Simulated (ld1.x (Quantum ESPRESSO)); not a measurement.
# Palladium: generating and testing a TM potential

Task: generate the file, and judge it by its errors in other configurations, its logarithmic derivatives, its ghosts and its cutoff.

The numbers are computed with ld1.x (Quantum ESPRESSO) 7.5 (PBE, scalar-relativistic, spin-unpolarised reference atom).

## 1. Starting point

Typed settings, in words:

- element: palladium (Pd, Z = 46)
- type: norm-conserving Troullier–Martins (Kleinman–Bylander form)
- frozen core: [Ar] 3d10 4s2
- valence charge: 16
- reference configuration: 4p6 4d10 5s0 5p0
- partial waves: 5s (bound, empty): rc 1.90 bohr; 4p (bound): rc 1.60 bohr; 4d (bound): rc 1.55 bohr
- local potential: the d channel
- core correction: not asked for

## 2. The generation run

File Pd.in:

```
 &input
   title='Pd', zed=46., rel=1, dft='PBE', iswitch=3,
   config='[Kr] 4d10 5s0 5p0',
   nld=3, rlderiv=2.05, eminld=-6.0, emaxld=5.0, deld=0.02
 /
 &inputp
   pseudotype=2, tm=.true., lloc=2,
   nlcc=.false.,
   file_pseudopw='Pd.UPF', file_wfcaegen='ae.wfc', file_wfcncgen='nc.wfc', file_beta='beta', file_chi='chi'
 /
3
5S  1  0   0.00   0.00  1.90  1.90  0.0
4P  2  1   6.00   0.00  1.60  1.60  0.0
4D  3  2  10.00   0.00  1.55  1.55  0.0
 &test
   configts(1)='4p6 4d10 5s0 5p0'
 /
```

On the command line:

```bash
$ ld1.x < Pd.in > Pd.out
```

The output, Pd.out (without the banner and most projector matrices):

```text
     Program LD1 v.7.5
     --------------------------- All-electron run ----------------------------

     Pd
     scalar relativistic calculation

     atomic number is 46.00
     dft =PBE   lsd =0 sic =0 latt =0  beta=0.20 tr2=1.0E-14
     Exchange-correlation= PBE
                           (   1   4   3   4   0   0   0)
     mesh =1235 r(mesh) =  99.12271 a.u. xmin = -7.00 dx = 0.01250
     1 Ry =  13.60569312 eV, c = 137.03599908

     n l     nl                  e(Ry)          e(Ha)          e(eV)
     1 0     1S 1( 2.00)     -1776.1962      -888.0981    -24166.3802
     2 0     2S 1( 2.00)      -259.3229      -129.6615     -3528.2678
     2 1     2P 1( 6.00)      -232.4914      -116.2457     -3163.2072
     3 0     3S 1( 2.00)       -46.7496       -23.3748      -636.0611
     3 1     3P 1( 6.00)       -37.9302       -18.9651      -516.0664
     4 0     4S 1( 2.00)        -6.2717        -3.1359       -85.3312
     4 1     4P 1( 6.00)        -3.7630        -1.8815       -51.1986
     3 2     3D 1(10.00)       -23.9242       -11.9621      -325.5048
     4 2     4D 1(10.00)        -0.2975        -0.1487        -4.0476
     5 0     5S 1( 0.00)        -0.2441        -0.1221        -3.3218
     5 1     5P 1( 0.00)        -0.0230        -0.0115        -0.3132

     final scf error:  7.7E-16 reached in  27 iterations

     Etot =  -10091.788518 Ry,   -5045.894259 Ha, -137305.777636 eV

     Ekin =   10467.765978 Ry,    5233.882989 Ha,  142421.211579 eV
     Encl =  -24386.667587 Ry,  -12193.333794 Ha, -331797.515482 eV
     Eh   =    4114.946448 Ry,    2057.473224 Ha,   55986.698584 eV
     Exc  =    -287.833356 Ry,    -143.916678 Ha,   -3916.172318 eV

     normalization and overlap integrals

     s(1S/1S) =  1.000000  <r> =   0.0319  <r2> =    0.0014  r(max) =   0.0207
     s(2S/2S) =  1.000000  <r> =   0.1383  <r2> =    0.0226  r(max) =   0.1175
     s(2P/2P) =  1.000000  <r> =   0.1206  <r2> =    0.0178  r(max) =   0.0938
     s(3S/3S) =  1.000000  <r> =   0.3793  <r2> =    0.1646  r(max) =   0.3401
     s(3P/3P) =  1.000000  <r> =   0.3787  <r2> =    0.1666  r(max) =   0.3358
     s(4S/4S) =  1.000000  <r> =   0.9469  <r2> =    1.0171  r(max) =   0.8469
     s(4P/4P) =  1.000000  <r> =   1.0444  <r2> =    1.2533  r(max) =   0.9129
     s(3D/3D) =  1.000000  <r> =   0.3576  <r2> =    0.1526  r(max) =   0.2819
     s(4D/4D) =  1.000000  <r> =   1.5904  <r2> =    3.2563  r(max) =   1.1012
     s(5S/5S) =  1.000000  <r> =   3.4552  <r2> =   14.0373  r(max) =   2.6748
     s(5P/5P) =  1.000000  <r> =   6.4137  <r2> =   52.0723  r(max) =   4.5216

     ------------------------ End of All-electron run ------------------------

     --------------------- Generating NC pseudopotential ---------------------

      Generating local pot.: lloc=2, matching radius rcloc =   1.5500

      Wfc   5S  rcut= 1.909  Using Troullier-Martins method

      Wfc   4P  rcut= 1.602  Using Troullier-Martins method

     ------------------- End of pseudopotential generation -------------------

     [... the all-electron block is printed once more ...]


     Computing logarithmic derivative in   2.04445
     Computing logarithmic derivative in   2.04445
     Computing the partial wave expansion
     R is outside the sphere for l=    0 j= 0.00
     R is outside the sphere for l=    1 j= 0.00
       no projector for channel:   2

     ---------------------- Testing the pseudopotential ----------------------

     Pd
     scalar relativistic calculation

     atomic number is 46.00   valence charge is 16.00
     dft =PBE   lsd =0 sic =0 latt =0  beta=0.20 tr2=1.0E-14
     mesh =1235 r(mesh) =  99.12271 xmin = -7.00 dx = 0.01250

     n l     nl             e AE (Ry)        e PS (Ry)    De AE-PS (Ry)
     2 1     4P   1( 6.00)       -3.76303       -3.76303        0.00000
     3 2     4D   1(10.00)       -0.29749       -0.29749        0.00000
     1 0     5S   1( 0.00)       -0.24415       -0.24414       -0.00000
     3 1     5P   1( 0.00)       -0.02302       -0.02374        0.00071

     eps = 5.5E-15  iter = 20

     Etot =  -10091.788518 Ry,   -5045.894259 Ha, -137305.777636 eV
     Etotps =  -190.752568 Ry,     -95.376284 Ha,   -2595.320898 eV

     Ekin =      87.431195 Ry,      43.715598 Ha,    1189.562014 eV
     Encl =    -437.562462 Ry,    -218.781231 Ha,   -5953.340579 eV
     Ehrt =     171.532952 Ry,      85.766476 Ha,    2333.824699 eV
     Ecxc =     -21.009156 Ry,     -10.504578 Ha,    -285.844128 eV
     Epseu=       8.854903 Ry,       4.427452 Ha,     120.477096 eV

     ---------------------- End of pseudopotential test ----------------------
```

Wall time 1.4 s (1 thread, shared host). This counts the later configuration tests of the new file too.

All-electron and pseudo partial waves u(r) = r·R(r), from the program's wave files:

| r (bohr) | 4p AE | 4p PS |
| --- | --- | --- |
| 0.095 | 0.3275 | 0.0296 |
| 0.190 | -0.3360 | 0.1152 |
| 0.285 | -0.5997 | 0.2471 |
| 0.380 | -0.3566 | 0.4102 |
| 0.475 | 0.0849 | 0.5861 |
| 0.570 | 0.5088 | 0.7551 |
| 0.665 | 0.8253 | 0.8989 |
| 0.760 | 1.0189 | 1.0035 |
| 0.855 | 1.1054 | 1.0611 |
| 0.950 | 1.1119 | 1.0708 |
| 1.045 | 1.0650 | 1.0381 |
| 1.140 | 0.9866 | 0.9731 |
| 1.235 | 0.8926 | 0.8874 |
| 1.330 | 0.7937 | 0.7923 |
| 1.425 | 0.6967 | 0.6965 |
| 1.520 | 0.6056 | 0.6056 |
| 1.615 | 0.5225 | 0.5225 |
| 1.710 | 0.4481 | 0.4481 |
| 1.805 | 0.3826 | 0.3826 |
| 1.900 | 0.3255 | 0.3255 |
| 1.995 | 0.2760 | 0.2760 |
| 2.090 | 0.2335 | 0.2335 |
| 2.185 | 0.1971 | 0.1971 |
| 2.280 | 0.1661 | 0.1661 |
| 2.375 | 0.1398 | 0.1398 |
| 2.470 | 0.1175 | 0.1175 |

## 3. Configuration tests

File Pd.test.in:

```
 &input
   title='Pd', zed=46., rel=1, dft='PBE', iswitch=2,
   config='[Kr] 4d10 5s0 5p0'
 /
 &test
   file_pseudo='Pd.UPF', nconf=8,
   configts(1)='4p6 4d10 5s0 5p0',
   configts(2)='4p6 4d9 5s0 5p0',
   configts(3)='4p6 4d8 5s0 5p0',
   configts(4)='4p6 4d7 5s0 5p0',
   configts(5)='4p6 4d9.5 5s0 5p0',
   configts(6)='4p5 4d10 5s0 5p0',
   configts(7)='4p6 4d8 5s1 5p0',
   configts(8)='4p6 4d6 5s0 5p0'
 /
```

On the command line:

```bash
$ ld1.x < Pd.test.in > Pd.test.out
```

Pd.test.out, the pseudopotential blocks, each with the warnings that came before it:

```text
     ---------------------- Testing the pseudopotential ----------------------

     Pd
     scalar relativistic calculation

     atomic number is 46.00   valence charge is 16.00
     dft =PBE   lsd =0 sic =0 latt =0  beta=0.20 tr2=1.0E-14
     mesh =1235 r(mesh) =  99.12271 xmin = -7.00 dx = 0.01250

     n l     nl             e AE (Ry)        e PS (Ry)    De AE-PS (Ry)
     2 1     4P   1( 6.00)       -3.76303       -3.76303        0.00000
     3 2     4D   1(10.00)       -0.29749       -0.29749        0.00000
     1 0     5S   1( 0.00)       -0.24415       -0.24414       -0.00000
     3 1     5P   1( 0.00)       -0.02302       -0.02374        0.00071

     eps = 4.4E-15  iter = 20

     Etot =  -10091.788518 Ry,   -5045.894259 Ha, -137305.777636 eV
     Etotps =  -190.752569 Ry,     -95.376285 Ha,   -2595.320918 eV

     Ekin =      87.431194 Ry,      43.715597 Ha,    1189.561992 eV
     Encl =    -437.562462 Ry,    -218.781231 Ha,   -5953.340578 eV
     Ehrt =     171.532952 Ry,      85.766476 Ha,    2333.824703 eV
     Ecxc =     -21.009156 Ry,     -10.504578 Ha,    -285.844129 eV
     Epseu=       8.854903 Ry,       4.427452 Ha,     120.477094 eV

     ---------------------- End of pseudopotential test ----------------------

     ---------------------- Testing the pseudopotential ----------------------

     Pd
     scalar relativistic calculation

     atomic number is 46.00   valence charge is 16.00
     dft =PBE   lsd =0 sic =0 latt =0  beta=0.20 tr2=1.0E-14
     mesh =1235 r(mesh) =  99.12271 xmin = -7.00 dx = 0.01250

     n l     nl             e AE (Ry)        e PS (Ry)    De AE-PS (Ry)
     2 1     4P   1( 6.00)       -4.59111       -4.59131        0.00020
     3 2     4D   1( 9.00)       -1.07411       -1.07407       -0.00003
     1 0     5S   1( 0.00)       -0.81158       -0.81137       -0.00021
     3 1     5P   1( 0.00)       -0.45944       -0.46240        0.00296

     eps = 9.1E-15  iter = 23

     Etot =  -10091.118567 Ry,   -5045.559283 Ha, -137296.662487 eV
     Etotps =  -190.082650 Ry,     -95.041325 Ha,   -2586.206200 eV
     dEtot_ae =       0.669951 Ry
     dEtot_ps =       0.669919 Ry,   Delta E=       0.000032 Ry

     Ekin =      86.449061 Ry,      43.224531 Ha,    1176.199399 eV
     Encl =    -424.114146 Ry,    -212.057073 Ha,   -5770.366914 eV
     Ehrt =     158.988456 Ry,      79.494228 Ha,    2163.148148 eV
     Ecxc =     -20.323614 Ry,     -10.161807 Ha,    -276.516858 eV
     Epseu=       8.917592 Ry,       4.458796 Ha,     121.330025 eV

     ---------------------- End of pseudopotential test ----------------------

     ---------------------- Testing the pseudopotential ----------------------

     Pd
     scalar relativistic calculation

     atomic number is 46.00   valence charge is 16.00
     dft =PBE   lsd =0 sic =0 latt =0  beta=0.20 tr2=1.0E-14
     mesh =1235 r(mesh) =  99.12271 xmin = -7.00 dx = 0.01250

     n l     nl             e AE (Ry)        e PS (Ry)    De AE-PS (Ry)
     2 1     4P   1( 6.00)       -5.59285       -5.59417        0.00132
     3 2     4D   1( 8.00)       -2.00839       -2.00865        0.00026
     1 0     5S   1( 0.00)       -1.48819       -1.48896        0.00077
     3 1     5P   1( 0.00)       -1.03472       -1.04099        0.00627  !

     eps = 1.1E-15  iter = 20

     Etot =  -10089.588436 Ry,   -5044.794218 Ha, -137275.843995 eV
     Etotps =  -188.552350 Ry,     -94.276175 Ha,   -2565.385410 eV
     dEtot_ae =       2.200082 Ry
     dEtot_ps =       2.200219 Ry,   Delta E=      -0.000137 Ry

     Ekin =      84.575974 Ry,      42.287987 Ha,    1150.714749 eV
     Encl =    -407.520521 Ry,    -203.760261 Ha,   -5544.599151 eV
     Ehrt =     144.755785 Ry,      72.377892 Ha,    1969.502787 eV
     Ecxc =     -19.413053 Ry,      -9.706526 Ha,    -264.128038 eV
     Epseu=       9.049465 Ry,       4.524733 Ha,     123.124244 eV

     ---------------------- End of pseudopotential test ----------------------

     ---------------------- Testing the pseudopotential ----------------------

     Pd
     scalar relativistic calculation

     atomic number is 46.00   valence charge is 16.00
     dft =PBE   lsd =0 sic =0 latt =0  beta=0.20 tr2=1.0E-14
     mesh =1235 r(mesh) =  99.12271 xmin = -7.00 dx = 0.01250

     n l     nl             e AE (Ry)        e PS (Ry)    De AE-PS (Ry)
     2 1     4P   1( 6.00)       -6.72078       -6.72427        0.00349
     3 2     4D   1( 7.00)       -3.06040       -3.06130        0.00090
     1 0     5S   1( 0.00)       -2.24747       -2.25318        0.00570  !
     3 1     5P   1( 0.00)       -1.70442       -1.71585        0.01143  !

     eps = 2.9E-15  iter = 12

     Etot =  -10087.063043 Ry,   -5043.531521 Ha, -137241.484272 eV
     Etotps =  -186.026149 Ry,     -93.013074 Ha,   -2531.014690 eV
     dEtot_ae =       4.725475 Ry
     dEtot_ps =       4.726421 Ry,   Delta E=      -0.000945 Ry

     Ekin =      81.814873 Ry,      40.907437 Ha,    1113.148061 eV
     Encl =    -388.508490 Ry,    -194.254245 Ha,   -5285.927289 eV
     Ehrt =     129.755610 Ry,      64.877805 Ha,    1765.415015 eV
     Ecxc =     -18.334656 Ry,      -9.167328 Ha,    -249.455701 eV
     Epseu=       9.246513 Ry,       4.623257 Ha,     125.805224 eV

     ---------------------- End of pseudopotential test ----------------------

     ---------------------- Testing the pseudopotential ----------------------

     Pd
     scalar relativistic calculation

     atomic number is 46.00   valence charge is 16.00
     dft =PBE   lsd =0 sic =0 latt =0  beta=0.20 tr2=1.0E-14
     mesh =1235 r(mesh) =  99.12271 xmin = -7.00 dx = 0.01250

     n l     nl             e AE (Ry)        e PS (Ry)    De AE-PS (Ry)
     2 1     4P   1( 6.00)       -4.15067       -4.15068        0.00001
     3 2     4D   1( 9.50)       -0.66208       -0.66204       -0.00004
     1 0     5S   1( 0.00)       -0.51149       -0.51135       -0.00014
     3 1     5P   1( 0.00)       -0.21806       -0.21982        0.00176

     eps = 3.3E-15  iter = 18

     Etot =  -10091.550850 Ry,   -5045.775425 Ha, -137302.543995 eV
     Etotps =  -190.514926 Ry,     -95.257463 Ha,   -2592.087622 eV
     dEtot_ae =       0.237668 Ry
     dEtot_ps =       0.237643 Ry,   Delta E=       0.000025 Ry

     Ekin =      87.050633 Ry,      43.525316 Ha,    1184.384197 eV
     Encl =    -431.302245 Ry,    -215.651122 Ha,   -5868.165985 eV
     Ehrt =     165.558650 Ry,      82.779325 Ha,    2252.540184 eV
     Ecxc =     -20.699552 Ry,     -10.349776 Ha,    -281.631749 eV
     Epseu=       8.877587 Ry,       4.438794 Ha,     120.785731 eV

     ---------------------- End of pseudopotential test ----------------------

     ---------------------- Testing the pseudopotential ----------------------

     Pd
     scalar relativistic calculation

     atomic number is 46.00   valence charge is 16.00
     dft =PBE   lsd =0 sic =0 latt =0  beta=0.20 tr2=1.0E-14
     mesh =1235 r(mesh) =  99.12271 xmin = -7.00 dx = 0.01250

     n l     nl             e AE (Ry)        e PS (Ry)    De AE-PS (Ry)
     2 1     4P   1( 5.00)       -4.68470       -4.69082        0.00612  !
     3 2     4D   1(10.00)       -1.13398       -1.13449        0.00051
     1 0     5S   1( 0.00)       -0.81976       -0.81726       -0.00250
     3 1     5P   1( 0.00)       -0.46200       -0.46540        0.00340

     eps = 1.9E-15  iter = 19

     Etot =  -10087.586964 Ry,   -5043.793482 Ha, -137248.612590 eV
     Etotps =  -186.545666 Ry,     -93.272833 Ha,   -2538.083080 eV
     dEtot_ae =       4.201553 Ry
     dEtot_ps =       4.206903 Ry,   Delta E=      -0.005350 Ry

     Ekin =      89.474639 Ry,      44.737320 Ha,    1217.364486 eV
     Encl =    -421.223120 Ry,    -210.611560 Ha,   -5731.032501 eV
     Ehrt =     157.825960 Ry,      78.912980 Ha,    2147.331582 eV
     Ecxc =     -20.188346 Ry,     -10.094173 Ha,    -274.676436 eV
     Epseu=       7.565200 Ry,       3.782600 Ha,     102.929790 eV

     ---------------------- End of pseudopotential test ----------------------

     Warning: convergence not achieved
     ---------------------- Testing the pseudopotential ----------------------

     Pd
     scalar relativistic calculation

     atomic number is 46.00   valence charge is 16.00
     dft =PBE   lsd =0 sic =0 latt =0  beta=0.20 tr2=1.0E-14
     mesh =1235 r(mesh) =  99.12271 xmin = -7.00 dx = 0.01250

     n l     nl             e AE (Ry)        e PS (Ry)    De AE-PS (Ry)
     2 1     4P   1( 6.00)       -4.89225       -4.89511        0.00286
     3 2     4D   1( 8.00)       -1.32086       -1.32050       -0.00035
     1 0     5S   1( 1.00)       -0.91525       -0.91341       -0.00184
     3 1     5P   1( 0.00)       -0.53025       -0.53391        0.00366

     eps = 4.3E-13  iter =201

     Etot =  -10090.785992 Ry,   -5045.392996 Ha, -137292.137578 eV
     Etotps =  -189.749298 Ry,     -94.874649 Ha,   -2581.670717 eV
     dEtot_ae =       1.002526 Ry
     dEtot_ps =       1.003271 Ry,   Delta E=      -0.000745 Ry

     Ekin =      83.863622 Ry,      41.931811 Ha,    1141.022698 eV
     Encl =    -418.498090 Ry,    -209.249045 Ha,   -5693.956587 eV
     Ehrt =     154.868016 Ry,      77.434008 Ha,    2107.086694 eV
     Ecxc =     -19.837086 Ry,      -9.918543 Ha,    -269.897310 eV
     Epseu=       9.854242 Ry,       4.927121 Ha,     134.073787 eV

     ---------------------- End of pseudopotential test ----------------------

     Warning: n=1, l=0 expected 0 nodes, found 1
     ---------------------- Testing the pseudopotential ----------------------

     Pd
     scalar relativistic calculation

     atomic number is 46.00   valence charge is 16.00
     dft =PBE   lsd =0 sic =0 latt =0  beta=0.20 tr2=1.0E-14
     mesh =1235 r(mesh) =  99.12271 xmin = -7.00 dx = 0.01250

     n l     nl             e AE (Ry)        e PS (Ry)    De AE-PS (Ry)
     2 1     4P   1( 6.00)       -7.94944       -7.95594        0.00650  !
     3 2     4D   1( 6.00)       -4.20893       -4.21045        0.00152
     1 0     5S   1( 0.00)       -3.07584       -3.07584        0.00000
     3 1     5P   1( 0.00)       -2.45090       -2.47014        0.01924  !

     eps = 1.6E-15  iter = 11

     Etot =  -10083.436205 Ry,   -5041.718103 Ha, -137192.138636 eV
     Etotps =  -182.397647 Ry,     -91.198824 Ha,   -2481.646417 eV
     dEtot_ae =       8.352312 Ry
     dEtot_ps =       8.354922 Ry,   Delta E=      -0.002609 Ry

     Ekin =      78.180639 Ry,      39.090319 Ha,    1063.701777 eV
     Encl =    -367.485982 Ry,    -183.742991 Ha,   -4999.901498 eV
     Ehrt =     114.531102 Ry,      57.265551 Ha,    1558.275030 eV
     Ecxc =     -17.125944 Ry,      -8.562972 Ha,    -233.010335 eV
     Epseu=       9.502537 Ry,       4.751269 Ha,     129.288609 eV

     ---------------------- End of pseudopotential test ----------------------
```

Energies count from the reference configuration 4p6 4d10 5s0 5p0; the error is all-electron less pseudo. A star marks tests that logged a warning.

```csv
valence configuration,charge,ΔE all-electron (eV),error AE − PS (meV)
4p6 4d9 5s0 5p0,+1,9.115,+0.4
4p6 4d8 5s0 5p0,+2,29.934,-1.9
4p6 4d7 5s0 5p0,+3,64.293,-13
4p6 4d9.5 5s0 5p0,+0.5,3.234,+0.3
4p5 4d10 5s0 5p0,+1,57.165,-73
4p6 4d8 5s1 5p0 *,+1,13.640,-10
4p6 4d6 5s0 5p0 *,+4,113.639,-35
```

## 4. Scattering by logarithmic derivatives

Taken from the files of the generation run. The phase is arctan(r·u′/u) with u = r·R, unwrapped, with energies in Ry. A pole is an energy at which the radial function vanishes at the test radius. The pseudo phase is shifted by a multiple of π to meet the all-electron one at the reference energy. Levels narrower than the energy grid can be missing from the poles. 

| channel | radius (bohr) | reference (Ry) | poles AE | poles PS | window around the reference with phases within 0.05 rad (Ry) | largest difference near zero (rad) |
| --- | --- | --- | --- | --- | --- | --- |
| s | 2.04 | -0.24 | none | 3.51 | -5.6 to 0.7 | 0.056 |
| p | 2.04 | -3.76 | -3.51 | -3.51 | below 1.4 | 0.017 |
| d | 2.04 | -0.30 | 0.60 | 0.60 | the whole range | 0.000 |

Phases (rad) along the scan:

```csv
E (Ry),s AE,s PS,d AE,d PS
-6.00,1.484,1.381,1.370,1.370
-5.48,1.402,1.361,1.361,1.361
-4.96,1.370,1.344,1.349,1.349
-4.44,1.346,1.327,1.335,1.335
-3.92,1.323,1.308,1.318,1.318
-3.40,1.298,1.285,1.296,1.296
-2.88,1.269,1.257,1.266,1.266
-2.36,1.232,1.222,1.223,1.223
-1.84,1.183,1.175,1.150,1.150
-1.32,1.114,1.108,0.998,0.998
-0.80,1.009,1.007,0.486,0.486
-0.28,0.835,0.835,-0.957,-0.957
0.24,0.514,0.506,-1.451,-1.450
0.76,-0.047,-0.104,-1.608,-1.608
1.28,-0.647,-0.753,-1.696,-1.695
1.80,-1.011,-1.125,-1.763,-1.763
2.32,-1.207,-1.324,-1.829,-1.828
2.84,-1.322,-1.449,-1.907,-1.906
3.36,-1.397,-1.545,-2.015,-2.012
3.88,-1.451,-1.637,-2.188,-2.182
4.40,-1.491,-1.752,-2.514,-2.501
4.92,-1.523,-1.961,-3.124,-3.099
```

## 5. Plane-wave convergence, by spherical Bessel functions

This step uses the generator's waves and projectors in a separate script. Basis: spherical Bessel functions vanishing at 20 bohr, q² up to the cutoff; potential fixed at the reference.

All-electron valence levels (Ry): 5s -0.2442, 4p -3.7630, 5p -0.0230, 4d -0.2975. The lowest levels of each channel (Ry) by cutoff; the last column sums, over occupied levels, occupation times the distance from the level at 400 Ry. A positive value at high cutoff is not a bound level.

```
cutoff (Ry)     s #1     s #2     p #1     p #2     d #1    f #1  Σ f·Δε (mRy)
          8  -1.0381  -0.1623  -2.1651   0.0028   0.0650  0.1140       13212.5
         15  -4.7028  -0.2366  -3.3916  -0.0144   0.0607  0.1140        5811.0
         30  -6.7147  -0.2431  -3.7575  -0.0229  -0.1672  0.1140        1335.6
         45  -6.8255  -0.2439  -3.7619  -0.0232  -0.2797  0.1140         184.4
         70  -6.8360  -0.2441  -3.7630  -0.0232  -0.2973  0.1140           1.8
         80  -6.8363  -0.2441  -3.7630  -0.0232  -0.2974  0.1140           1.0
        100  -6.8382  -0.2441  -3.7630  -0.0232  -0.2974  0.1140           0.6
        400  -6.8387  -0.2441  -3.7630  -0.0232  -0.2975  0.1140           0.0
```

The sum stays within 10 mRy from 70 Ry and within 1 mRy from 80 Ry. The sum leaves out empty levels, which can need more. Ghost test: ghost state, bound below the all-electron valence or empty levels of the same l: s at -93.0 eV.

## 6. Results

| quantity | value |
| --- | --- |
| cutoffs for 10 and 1 mRy, occupied levels | 70 Ry and 80 Ry |
| bound ghosts | s at -93.05 eV |
| largest test error (AE − PS) | -73 meV, for 4p5 4d10 5s0 5p0 |
| largest phase difference near zero energy, channels read | 0.056 rad |

In words: It has a bound ghost (s), a state that the atom doesn't have, and that rules the file out. By total energies transferability is fair: the largest error is 73 meV on 57.2 eV, for 4p5 4d10 5s0 5p0. That test lies far up in energy; among those under 40 eV, nearer to bonding, the largest error is 10 meV. The potential is of middling hardness: the looser tolerance needs 70 Ry. The slowest occupied level is 4d: taken alone it needs 70 Ry to come within 1 mRy, against 50 Ry for 4p. Of the channels read, s scatters worst near zero energy, by up to 0.06 rad.
